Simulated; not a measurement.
# MoSe (P3m1): convergence with xc grid

Aim: find how far xc grid must go before the results for MoSe settle, at PBE. This setting moves, with any that are tied to it; all else stays.

Program: an electronic-structure code. These are calculated values, not measurements. Logs are shortened: lines on timing, memory, paths and dates and some standing lists are left out, and cuts for length are marked.

## Step 1: The crystal as given

The structure is trigonal, space group P3m1 (No. 156). The conventional cell has a = 3.471 Å, b = 3.471 Å, c = 4.373 Å, α = 90.00°, β = 90.00°, γ = 120.00°. Mo (site symmetry 3m) is surrounded by 3 Se at 2.04 Å. Se (site symmetry 3m) is surrounded by 3 Mo at 2.04 Å.

The cell was built by a generator and needn't be a form met in nature.

## Step 2: With xc grid 1

Contents of input.yaml:

```yaml
crystal:
  lattice:
    - [3.47066859, 0.0, 0.0]
    - [-1.7353343, 3.00568717, 0.0]
    - [0.0, 0.0, 4.37279534]
  atoms:
    - { symbol: Mo, position: [0.66666667, 0.33333333, 0.02544455] }
    - { symbol: Se, position: [0.33333333, 0.66666667, 0.11843047] }
hamiltonian:
  xc: pbe
  pseudopotentials: { kind: paw_fr }
magnetization:
  noncollinear: true
  spin_orbit: true
kpoints:
  mp_grid: { grid: [7, 7, 5] }
scf:
  occupations: { method: fermi_dirac, width: 0.05 }
output:
  forces: true
  stress: true
  eigenvalues: true
basis:
  xc_grid: 1
```

Potentials or basis: built-in PAW.

Launch:

```console
$ dft run input.yaml --threads 2 --pin off --max-ram 5632MiB --backend cpu --events-out ev --progress --plain --runs-dir out
```

The program printed:

```text
Warning: RAYON_NUM_THREADS=2 ignored (pool sized by the plan → 2); use --threads N
Engine: dft, aarch64-unknown-linux-gnu
Pseudopotentials: kind: paw_fr
Pseudopotential: Mo, paw_fr, valence charge 14, recommended cutoff 420 eV (normal), Mo.paw#standard-fr
Pseudopotential: Se, paw_fr, valence charge 16, recommended cutoff 420 eV (normal), Se.paw#standard-fr
Functional definition: PBE
  parameter kappa = 0.804
  parameter beta = 0.06672455060314922
  exchange = pbe_x(kappa = kappa, mu = beta*pi^2/3)
  correlation = pbe_c(beta = beta)
non-collinear run that drives no moment, with spin-orbit: no starting moment large enough to seed its density (crystal.atoms[].spin), no starting occupations that ask for one, no magnetisation constraint and no magnetic field, so the semilocal B_xc is pinned to zero
Crystal: 2 atoms, lattice volume = 45.616 Å³
Basis set: ecut = 420 eV, 885 PW (Γ)
Bands: 38, of which v1, the nominal top of the filled ones, is band 30 counted from 1 (29 counted from 0)
Symmetry: 6 space group operations + 6 with time reversal
Magnetic group: BNS 156.50 (UNI 1280), of the structure as read, at distance tolerance 3.6e-5 Å
k-points: 32 of 245 (time reversal used)
Projection manifold: j_resolved (fully-relativistic pseudo-atomic orbitals)
Non-local potential: Mo, projectors of the file, l = 0: 3, l = 1: 4, l = 2: 4, l = 3: 2
Non-local potential: Se, projectors of the file, l = 0: 2, l = 1: 4, l = 2: 6, l = 3: 2
PAW form: soft (Blöchl's): semilocal exchange-correlation on the pseudo side does not see the compensation charge
PAW one-centre angular grid: Mo, 590 points (default); XC on 64 Gauss nodes
[... 23 lines left out ...]
Harris-Foulkes:  -10419.876486 eV  (|F-HF|=1.30e-7)
Internal energy: -10419.838262 eV  (E = F + TS)
E sigma→0 (E₀):  -10419.857374 eV
Entropy (-TS):   -0.038224 eV (-19.112 meV/atom)
Fermi energy:    11.090483 eV
--- Per-component energies (eV) ---
  E_band       = -545.721076
  E_kinetic    = 585.514119
  E_local      = -4655.833500  (includes V_loc(G=0)·N_el)
  E_nonlocal   = -445.064738
  E_hartree    = 2116.343042
  E_xc         = -293.647547
  E_vxc        = -335.022658  (∫ρ·V_xc dr)
  E_paw        = -5116.836869  (= ΣΔE_a)
  E_vpaw       = 71.993705  (= ΣTr[D̂ρ^β])
  E_aug_tail   = -0.000542  (compensation charges beyond the density's cutoff)
  E_ewald      = -2610.312227
  E_smearing   = -0.038224  (= −TS)
  E_closure    = -0.000000  (closes the sum)
  Σ components = -10419.876486   (vs F -10419.876486, Δ=0.00e0)
--- Forces (eV/Å), atoms counted from 1 ---
  atom   1  Mo     0.00000000     0.00000000    -6.31656371
  atom   2  Se    -0.00000000    -0.00000000     6.31648890
  max |Σ_I F_I| component: 7.48e-5 eV/Å
--- Stress (GPa, compression-positive) ---
      102.724006       0.000000      -0.000000
        0.000000     102.724006      -0.000000
       -0.000000      -0.000000       2.274461
  P = ⅓ Tr σ = 69.2408 GPa (692.408 kbar)
--- Band table (eV; the first three rows and the last of 32) ---
  k-point 0: bands = ["-49.0147", "-49.0147", "-38.2658", "-38.2658", "-38.2040", "-38.2040", "-37.4026", "-37.4026", "-37.3290", "-37.3290", "-37.3110", "-37.3110", "-25.0656", "-25.0656", "-22.8478", "-22.8478", "-22.3764", "-22.3764", "-4.3472", "-4.3472", "4.5692", "4.5692", "4.7307", "4.7307", "6.4833", "6.4833", "10.3171", "10.3171", "11.1519", "11.1519", "11.2311", "11.2311", "15.5699", "15.5699", "18.2318", "18.2318", "19.2393", "19.2393"]
  k-point 1: bands = ["-49.0146", "-49.0146", "-38.2658", "-38.2658", "-38.2040", "-38.2040", "-37.4026", "-37.4026", "-37.3290", "-37.3290", "-37.3110", "-37.3110", "-25.0659", "-25.0659", "-22.8477", "-22.8477", "-22.3780", "-22.3780", "-4.3205", "-4.3205", "4.5751", "4.5751", "4.7371", "4.7373", "6.2023", "6.2023", "10.7694", "10.7694", "11.1155", "11.1155", "11.1861", "11.1874", "15.6888", "15.6888", "18.1625", "18.1625", "19.2404", "19.2404"]
  k-point 2: bands = ["-49.0146", "-49.0146", "-38.2658", "-38.2658", "-38.2040", "-38.2040", "-37.4026", "-37.4026", "-37.3290", "-37.3290", "-37.3110", "-37.3110", "-25.0664", "-25.0664", "-22.8476", "-22.8476", "-22.3805", "-22.3805", "-4.2765", "-4.2765", "4.5844", "4.5844", "4.7477", "4.7478", "5.8193", "5.8193", "11.0288", "11.0288", "11.1165", "11.1174", "11.5504", "11.5504", "16.0310", "16.0310", "17.3422", "17.3422", "19.2104", "19.2104"]
  k-point 31: bands = ["-48.9956", "-48.9956", "-38.2543", "-38.2254", "-38.2131", "-38.2071", "-37.3826", "-37.3467", "-37.3283", "-37.3251", "-37.3222", "-37.3139", "-25.3022", "-25.2062", "-23.2300", "-23.0764", "-22.4316", "-22.3959", "-2.8229", "-2.6760", "5.6221", "5.7381", "5.8658", "5.8822", "6.9799", "7.0604", "9.1194", "9.1753", "10.9061", "10.9645", "11.7791", "11.8151", "13.5320", "13.5863", "14.5773", "14.5995", "15.7319", "15.7844"]
```

Run time: 5.7 s. Hardware: 2 threads of Arm Neoverse V2, shared host; peak memory 0.47 GiB.

What came out:

| Item | Value |
| --- | --- |
| Free energy | -10419.8765 eV |
| Pressure | 69.2 GPa |
| Largest force | 6.317 eV/Å |
| Band gap on the k mesh | none (metal or under the smearing width) |

## Step 3: With xc grid 2

Edit input.yaml of step 2 so:

```diff
@@ -23,2 +23,2 @@
 basis:
-  xc_grid: 1
+  xc_grid: 2
```

Potentials or basis: built-in PAW.

Launch:

```console
$ dft run input.yaml --threads 2 --pin off --max-ram 5632MiB --backend cpu --events-out ev --progress --plain --runs-dir out
```

It took 5.8 s on 2 threads of Arm Neoverse V2, shared host; peak memory 0.48 GiB.

Results:

```
Free energy            : -10419.8765 eV
Pressure               : 69.2 GPa
Largest force          : 6.317 eV/Å
Band gap on the k mesh : none (metal or under the smearing width)
```

## Step 4: With xc grid 3

Edit input.yaml of step 3 so:

```diff
@@ -23,2 +23,2 @@
 basis:
-  xc_grid: 2
+  xc_grid: 3
```

Launch:

```console
$ dft run input.yaml --threads 2 --pin off --max-ram 5632MiB --backend cpu --events-out ev --progress --plain --runs-dir out
```

Wall time 5.9 s (2 threads of Arm Neoverse V2, shared host); peak memory 0.49 GiB.

Results (log left out):

```
Free energy            : -10419.8765 eV
Pressure               : 69.2 GPa
Largest force          : 6.317 eV/Å
Band gap on the k mesh : none (metal or under the smearing width)
```

## Step 5: With xc grid 4

Edit input.yaml of step 4 so:

```diff
@@ -23,2 +23,2 @@
 basis:
-  xc_grid: 3
+  xc_grid: 4
```

Launch:

```console
$ dft run input.yaml --threads 2 --pin off --max-ram 5632MiB --backend cpu --events-out ev --progress --plain --runs-dir out
```

It took 6.1 s on 2 threads of Arm Neoverse V2, shared host; peak memory 0.52 GiB.

The run converged. Its results:

- Free energy: -10419.8765 eV
- Pressure: 69.2 GPa
- Largest force: 6.317 eV/Å
- Band gap on the k mesh: none (metal or under the smearing width)

## Step 6: With xc grid 5

Edit input.yaml of step 5 so:

```diff
@@ -23,2 +23,2 @@
 basis:
-  xc_grid: 4
+  xc_grid: 5
```

Potentials or basis: built-in PAW.

Launch:

```console
$ dft run input.yaml --threads 2 --pin off --max-ram 5632MiB --backend cpu --events-out ev --progress --plain --runs-dir out
```

Run time: 6.5 s. Hardware: 2 threads of Arm Neoverse V2, shared host; peak memory 0.55 GiB.

It converged, with:

```yaml
Free_energy: -10419.8765 eV
Pressure: 69.2 GPa
Largest_force: 6.317 eV/Å
Band_gap_on_the_k_mesh: none (metal or under the smearing width)
```

## Step 7: Result

```tsv
xc grid	energy less the tightest run, at zero smearing (meV/atom)	SCF cycles	CPU time (s)	peak memory (GiB)
1	0.00	9	11	0.47
2	0.00	9	11	0.48
3	0.00	9	11	0.49
4	0.00	9	12	0.52
5	0.00	9	13	0.55
```

Against the tightest run, the energy stays within 1 meV/atom from 1 on. The tightest run that finished is the yardstick and may itself not be fully converged.

Caveats: the pressure on the cell as given is tens of GPa; this functional lacks dispersion, which binds the layers, so the pressure and a relaxed spacing across them are unreliable; forces of over 1 eV/Å show positions far from the minimum, so gaps and moduli don't describe the material at rest.
